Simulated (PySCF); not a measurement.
# NEVPT2(6,7)/LANL2DZ (core potential) run of InH3 (SMILES [InH3])

What is the vertical ionisation energy of InH3 at NEVPT2(6,7)/LANL2DZ (core potential)? 

The results are computed with PySCF 2.14.0.

7 further runs of the same task are left out: 7 set aside as unsound or not needed.

## 1. The system as given

The species is InH3 (4 atoms), meant as a singlet with charge 0. As SMILES, `[InH3]`. The shape is that of a PBE0-D4/def2-TZVP optimisation.

Bond lengths: In1–H2 1.724 Å, In1–H3 1.724 Å, In1–H4 1.724 Å. Angles: H2–In1–H3 120.0°, H2–In1–H4 120.0°, H3–In1–H4 120.0°.

## 2. The energy at NEVPT2(6,7)/LANL2DZ (core potential)

Input file calc.py:

```python
# [InH3]
import numpy
from pyscf import gto, scf, mp, mcscf, mrpt

mol = gto.M(
    atom='In 0.013900 -0.015100 -0.005100; H 0.415500 1.516000 0.678200; H -1.095600 -0.107300 -1.321400; H 0.721800 -1.454000 0.628000',
    basis='lanl2dz',
    charge=0,
    ecp={'In': 'lanl2dz'},
    max_memory=1860,
    verbose=3,
    spin=0,
)

myscf = mol.RHF()
myscf.conv_tol = 1e-10
myscf.kernel()
if not myscf.converged:
    myscf = myscf.newton().run(myscf.mo_coeff, myscf.mo_occ)

pt = mp.MP2(scf.addons.convert_to_uhf(myscf)).run()
noons, natorbs = mcscf.addons.make_natural_orbitals(pt)
print('natural occupations', numpy.round(noons[:40], 4))
cas = mcscf.CASSCF(myscf, 7, 6)
cas.fix_spin_(ss=0.0)
cas.natorb = True
cas.kernel(natorbs)
e_pt2 = mrpt.NEVPT(cas).kernel()
e_tot = cas.e_tot + e_pt2
print(f'total energy: {e_tot:.8f} hartree')
```

On the command line:

```
$ OMP_NUM_THREADS=1 python calc.py
```

Output:

```text
converged SCF energy = -3.47752605334493
E(UMP2) = -3.51686499259754  E_corr = -0.0393389392526084
E(SCS-UMP2) = -3.52385166129607  E_corr = -0.04632560795114
natural occupations [1.9886e+00 1.9832e+00 1.9832e+00 1.7700e-02 9.4000e-03 9.4000e-03
 2.8000e-03 1.8000e-03 1.8000e-03 9.0000e-04 6.0000e-04 6.0000e-04
 0.0000e+00 0.0000e+00]
CASSCF energy = -3.52756772552087
CASCI E = -3.52756772552087  E(CI) = -6.82166297343662  S^2 = 0.0000000
Sr    (-1)',   E = -0.00224375290665
Si    (+1)',   E = -0.00000000000000
Sijrs (0)  ,   E = 0.00000000000000
Sijr  (+1) ,   E = -0.00000000000000
Srsi  (-1) ,   E = -0.00000000000000
Srs   (-2) ,   E = -0.00277241023633
Sij   (+2) ,   E = 0.00000000000000
Sir   (0)' ,   E = -0.00000000000000
Nevpt2 Energy = -0.005016163142978
total energy: -3.53258389 hartree
```

Run time: 1.8 s. Hardware: 1 thread of Intel Xeon Platinum 8259CL at 2.50GHz (Skylake/Cascade Lake), shared host; peak memory 0.12 GiB.

## 3. The doublet cation, same level

Input file calc.py:

```python
import numpy
from pyscf import gto, scf, mp, mcscf, mrpt

mol = gto.M(
    atom=[
    ('In', (0.013900, -0.015100, -0.005100)),
    ('H', (0.415500, 1.516000, 0.678200)),
    ('H', (-1.095600, -0.107300, -1.321400)),
    ('H', (0.721800, -1.454000, 0.628000)),
],
    spin=1,
    max_memory=1860,
    charge=1,
    ecp={'In': 'lanl2dz'},
    verbose=3,
    basis='lanl2dz',
)

myscf = mol.ROHF()
myscf.conv_tol = 1e-10
myscf.kernel()
if not myscf.converged:
    myscf = myscf.newton().run(myscf.mo_coeff, myscf.mo_occ)

pt = mp.MP2(scf.addons.convert_to_uhf(myscf)).run()
noons, natorbs = mcscf.addons.make_natural_orbitals(pt)
print('natural occupations', numpy.round(noons[:40], 4))
cas = mcscf.CASSCF(myscf, 7, 5)
cas.fix_spin_(ss=0.75)
cas.natorb = True
cas.kernel(natorbs)
e_pt2 = mrpt.NEVPT(cas).kernel()
e_tot = cas.e_tot + e_pt2
print(f'total energy: {e_tot:.8f} hartree')
```

On the command line:

```
$ OMP_NUM_THREADS=1 python calc.py
```

Output:

```text
converged SCF energy = -3.08384508903777
E(UMP2) = -3.12410104555421  E_corr = -0.0402559565164475
E(SCS-UMP2) = -3.13124462586928  E_corr = -0.0473995368315116
natural occupations [1.9838e+00 1.9735e+00 1.0005e+00 1.9200e-02 1.0100e-02 6.6000e-03
 2.9000e-03 1.1000e-03 1.1000e-03 5.0000e-04 3.0000e-04 3.0000e-04
 0.0000e+00 0.0000e+00]
CASSCF energy = -3.15149902937919
CASCI E = -3.15149902937919  E(CI) = -6.44559427729495  S^2 = 0.7500000
Sr    (-1)',   E = -0.00199334179649
Si    (+1)',   E = -0.00000000000000
Sijrs (0)  ,   E = 0.00000000000000
Sijr  (+1) ,   E = -0.00000000000000
Srsi  (-1) ,   E = -0.00000000000000
Srs   (-2) ,   E = -0.00138997293887
Sij   (+2) ,   E = 0.00000000000000
Sir   (0)' ,   E = -0.00000000000000
Nevpt2 Energy = -0.003383314735356
total energy: -3.15488234 hartree
```

Wall time 1.7 s (1 thread of Intel Xeon Platinum 8259CL at 2.50GHz (Skylake/Cascade Lake), shared host); peak memory 0.12 GiB.

## 4. Outcome

Level: NEVPT2(6,7)/LANL2DZ (core potential).

```
                                           quantity        value
                         singlet InH3: total energy  -3.53258 Eh
 singlet InH3: dipole moment (Hartree–Fock density)       0.00 D
  singlet InH3: HOMO energy (Hartree–Fock orbitals)    -11.13 eV
  singlet InH3: LUMO energy (Hartree–Fock orbitals)      0.52 eV
singlet InH3: HOMO–LUMO gap (Hartree–Fock orbitals)     11.65 eV
                       doublet cation: total energy  -3.15488 Eh
 vertical ionisation energy (to the doublet cation)    10.278 eV
```

**Reading.** The vertical ionisation energy comes to 10.28 eV (992 kJ/mol).
